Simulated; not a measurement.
This script for a ladder of methods at one geometry of C2H3BCl2, SMILES C=CB(Cl)Cl with the program through its Python package holds a mistake.

Script `methods_c2h3bcl2.py`:
```python
'''One geometry of C2H3BCl2, method by method.'''

from pathlib import Path

import dft as az
import numpy as np

GEOMETRY = '''
C     0.52330    0.89190    0.82580
C    -0.07720   -0.24900    0.52390
B    -0.42080   -0.69610   -0.96170
Cl   -1.07240   -2.34160   -1.24340
Cl   -0.01660    0.37810   -2.41700
H     0.67200    1.21680    1.84660
H     0.75980    1.65410    0.04310
H    -0.27590   -0.91140    1.32700
'''

mol = az.Crystal.molecule()
for line in GEOMETRY.strip().splitlines():
    symbol, *xyz = line.split()
    mol = mol.atom(symbol, [float(v) for v in xyz])

model = mol.calculation()

print('functional    E (Ha)        dipole (D)   HOMO (eV)  LUMO (eV)')
for name in ['cam_b3lyp', 'lc_wpbe', 'revpbe', 'lda', 'r2scan0']:
    summary = model.functional(name).forces().orbitals().run(runs_dir='runs').report
    lines = Path(summary['orbitals_path']).read_text().splitlines()
    field_of = lambda key: [line.split('=')[1].strip() for line in lines if line.startswith(key)]
    orbitals = [(27.211386 * float(e), s, float(n)) for e, s, n in zip(field_of('Ene='), field_of('Spin='), field_of('Occup='))]
    homo = max(e for e, _, n in orbitals if n > 0.5)
    lumo = min(e for e, _, n in orbitals if n < 0.5)
    dipole = 4.803205 * np.linalg.norm(summary['charge_distribution']['dipole_moment_e_ang'])
    print(f'{name:10s} {summary["free_energy_ev"] / 27.211386246:14.6f} {dipole:9.3f} {homo:11.3f} {lumo:10.3f}')
```

Output of `python methods_c2h3bcl2.py`:
```text
functional    E (Ha)        dipole (D)   HOMO (eV)  LUMO (eV)
Traceback (most recent call last):
  File "methods_c2h3bcl2.py", line 28, in <module>
    summary = model.functional(name).forces().orbitals().run(runs_dir='runs').report
              ~~~~~~~~~~~~~~~~~~~~~~~~~~~~~~~~~~~~~~~~~~~~~~^^^^^^^^^^^^^^^^^
  ...
dft.RefusalError: crystal.periodic: [false, false, false] — plane waves serve no molecule in free space; run it in a periodic box (the manual's SCF settings, § Molecules in a box). Leave crystal.periodic out and type crystal.lattice, kpoints, scf.occupations.method, an open shell's moments and, for an ion, output.charged_corrections. Or set basis.gaussian
```
(Library frames cut from the traceback.)

Why does it end like this?

The fault: no basis is stated. Mended:

```diff
--- before
+++ after
@@ -6,2 +6,4 @@
 import numpy as np
+
+BASIS = 'cc-pVDZ'
 
@@ -23,3 +25,3 @@
 
-model = mol.calculation()
+model = mol.calculation().basis(gaussian=BASIS)
```

With that change:

```console
$ python methods_c2h3bcl2.py
functional    E (Ha)        dipole (D)   HOMO (eV)  LUMO (eV)
cam_b3lyp    -1023.299888     2.086      -9.796     -1.001
lc_wpbe      -1023.005098     2.167     -11.297      0.008
revpbe       -1023.144770     1.963      -7.278     -2.968
lda          -1019.341140     1.941      -7.488     -3.254
r2scan0      -1023.205457     2.231      -8.736     -2.114
```

Notes:
- Total energies depend on the basis set; only differences at equal settings carry meaning.
- The geometry is a force-field or estimated start, not a minimum of this method, and the basis set is short of its limit. A lower total doesn't mark the better method: functionals have no common bound, and MP2 and coupled cluster aren't variational.
- Levels such as HOMO and LUMO are orbital energies: with these approximate functionals they aren't the ionisation energy and electron affinity, and their gap isn't the fundamental gap.
- For Al to Cl the sets with a tight d function, cc-pV(X+d)Z, are usual.
- Wall time of the script: 22 s on 1 thread of Arm Neoverse V1, with other jobs on the host, peak memory 0.28 GiB.
